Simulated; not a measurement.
# The first electron to leave Cd¹¹⁺

Cd¹¹⁺ stands in [Kr] 4d1. From which sub-shell is an electron easiest to take? Each removal is a run of its own. The parent's configuration is the lowest that an earlier search found at this level.

Program: a radial shooting solver on a logarithmic mesh, Libxc functionals. Level of theory: scalar-relativistic Kohn-Sham, BLYP, spin-polarised, spherical densities, finite nucleus; open shells are filled with parallel spins first. These are calculated values, not measurements, unless marked.

2 further runs of the same task are left out: 2 set aside as unsound or not needed.

### 1 The atom as given

* element: cadmium (Z = 48)
* charge: +11
* electrons: 37
* configuration: [Kr] 4d1
* nuclear rms radius: 4.6087 fm

Outer shells as boxes (Hund's rule):

Cd¹¹⁺
```
[Kr] core
4d [↑ ][  ][  ][  ][  ]
```

In the logs a row gives level, spin channel, occupation and eigenvalue; Etot, Ekin, Encl (electron-nucleus), Eh (Hartree) and Exc are energies, all in hartree; err is the last residual, it the number of iterations.

### 2 The parent, Cd¹¹⁺

From an earlier run at this level the parent has E = -5557.147994 hartree and these outer levels (eV):

```tsv
level	occupation	energy (eV)
3d up	5	-622.10
3d down	5	-621.78
4s up	1	-314.15
4s down	1	-312.66
4p up	3	-271.58
4p down	3	-270.06
4d up	1	-206.97
4d down	0	-205.46
```

### 3 Remove 4d: [Kr]

Settings of this run:

```text
Z 48
configuration [Kr]
relativity scalar-relativistic
functional b88,lyp
spin polarised
nucleus finite rms 4.6087 fm
c 137.035999084
```

Output:

```text
1s      1   1.0000        -984.58164018
2s      1   1.0000        -154.49253801
2p      1   3.0000        -139.64811511
3s      1   1.0000         -36.39922093
3p      1   3.0000         -31.52962266
3d      1   5.0000         -23.94506999
4s      1   1.0000         -12.44202675
4p      1   3.0000         -10.85842670
1s      2   1.0000        -984.58164018
2s      2   1.0000        -154.49253801
2p      2   3.0000        -139.64811511
3s      2   1.0000         -36.39922093
3p      2   3.0000         -31.52962266
3d      2   5.0000         -23.94506999
4s      2   1.0000         -12.44202675
4p      2   3.0000         -10.85842670
Etot -5549.12233012211
Ekin 5776.773829687769
Encl -13065.519513667216
Eh 1885.4389305149507
Exc -145.81557665761343
err 5.1819706458415375e-09
it 16
```

E − E(parent) = 218.39 eV.

### 4 Remove 4p: [Ar] 3d10 4s2 4p5 4d1

Settings, as their differences from step 3:

```diff
@@ -1,3 +1,3 @@
 Z 48
-configuration [Kr]
+configuration [Ar] 3d10 4s2 4p5 4d1
 relativity scalar-relativistic
```

Output:

```text
1s      1   1.0000        -984.71875830
2s      1   1.0000        -154.56613697
2p      1   3.0000        -139.72817398
3s      1   1.0000         -36.47123358
3p      1   3.0000         -31.60321049
3d      1   5.0000         -24.01720442
4s      1   1.0000         -12.53763077
4p      1   3.0000         -10.95182947
4d      1   1.0000          -8.53783950
1s      2   1.0000        -984.70687225
2s      2   1.0000        -154.54521089
2p      2   3.0000        -139.70648158
3s      2   1.0000         -36.45169420
3p      2   3.0000         -31.58103976
3d      2   5.0000         -23.99054275
4s      2   1.0000         -12.41142678
4p      2   2.0000         -10.82556518
4d      2   0.0000          -8.41680291
Etot -5546.777147932602
Ekin 5774.285123719924
Encl -13058.53260981142
Eh 1883.2220014081686
Exc -145.75166324927437
err 2.2993424712554584e-09
it 18
```

E − E(parent) = 282.21 eV.

### 5 Remove 4s: [Ar] 3d10 4s1 4p6 4d1

Settings of this run:

```text
Z 48
configuration [Ar] 3d10 4s1 4p6 4d1
relativity scalar-relativistic
functional b88,lyp
spin polarised
nucleus finite rms 4.6087 fm
c 137.035999084
```

Output:

```text
1s      1   1.0000        -984.74913991
2s      1   1.0000        -154.60335960
2p      1   3.0000        -139.76085438
3s      1   1.0000         -36.51274612
3p      1   3.0000         -31.64382494
3d      1   5.0000         -24.05809150
4s      1   1.0000         -12.56107959
4p      1   3.0000         -10.97303680
4d      1   1.0000          -8.55618935
1s      2   1.0000        -984.73512382
2s      2   1.0000        -154.57937069
2p      2   3.0000        -139.73999423
3s      2   1.0000         -36.49033323
3p      2   3.0000         -31.61978558
3d      2   5.0000         -24.02985181
4s      2   0.0000         -12.43205063
4p      2   3.0000         -10.84575577
4d      2   0.0000          -8.43606189
Etot -5545.1908549133095
Ekin 5772.389222507896
Encl -13053.880546245942
Eh 1881.990579052324
Exc -145.69011022758832
err 8.919129484166743e-09
it 17
```

E − E(parent) = 325.37 eV.

### 6 Remove 3d: [Ar] 3d9 4s2 4p6 4d1

Settings of this run:

```text
Z 48
configuration [Ar] 3d9 4s2 4p6 4d1
relativity scalar-relativistic
functional b88,lyp
spin polarised
nucleus finite rms 4.6087 fm
c 137.035999084
```

Output:

```text
1s      1   1.0000        -985.94277700
2s      1   1.0000        -155.93156750
2p      1   3.0000        -141.08231948
3s      1   1.0000         -37.38445155
3p      1   3.0000         -32.52048173
3d      1   5.0000         -25.01859135
4s      1   1.0000         -12.74907913
4p      1   3.0000         -11.14380054
4d      1   1.0000          -8.70797315
1s      2   1.0000        -985.94187991
2s      2   1.0000        -155.84006660
2p      2   3.0000        -141.01269843
3s      2   1.0000         -37.28540802
3p      2   3.0000         -32.41935321
3d      2   4.0000         -24.89834626
4s      2   1.0000         -12.67592376
4p      2   3.0000         -11.07126495
4d      2   0.0000          -8.63679590
Etot -5533.290759848467
Ekin 5761.126535027193
Encl -13001.831048111115
Eh 1851.7237304415485
Exc -144.30997720609395
err 2.8787281980537026e-09
it 16
```

E − E(parent) = 649.19 eV.

### 7 All runs together

```tsv
case	final configuration	Δ-SCF (eV)	−ε of the level emptied (eV)
remove 4d	[Kr]	218.39	206.97
remove 4p	[Ar] 3d10 4s2 4p5 4d1	282.21	270.06
remove 4s	[Ar] 3d10 4s1 4p6 4d1	325.37	312.66
remove 3d	[Ar] 3d9 4s2 4p6 4d1	649.19	621.78
```

The 4d electron leaves first, at 218.39 eV; the next cheapest, 4p, costs 282.21 eV. 4d is also the highest occupied level of the parent. NIST lists 218 eV (theoretical), between the same two configurations. Open shells are spherical and high-spin; term and fine-structure splittings are not resolved.

Cost: 5 timed runs behind this took 0.23 to 0.27 s of wall time each (median 0.25 s), on one thread (processor not recorded).
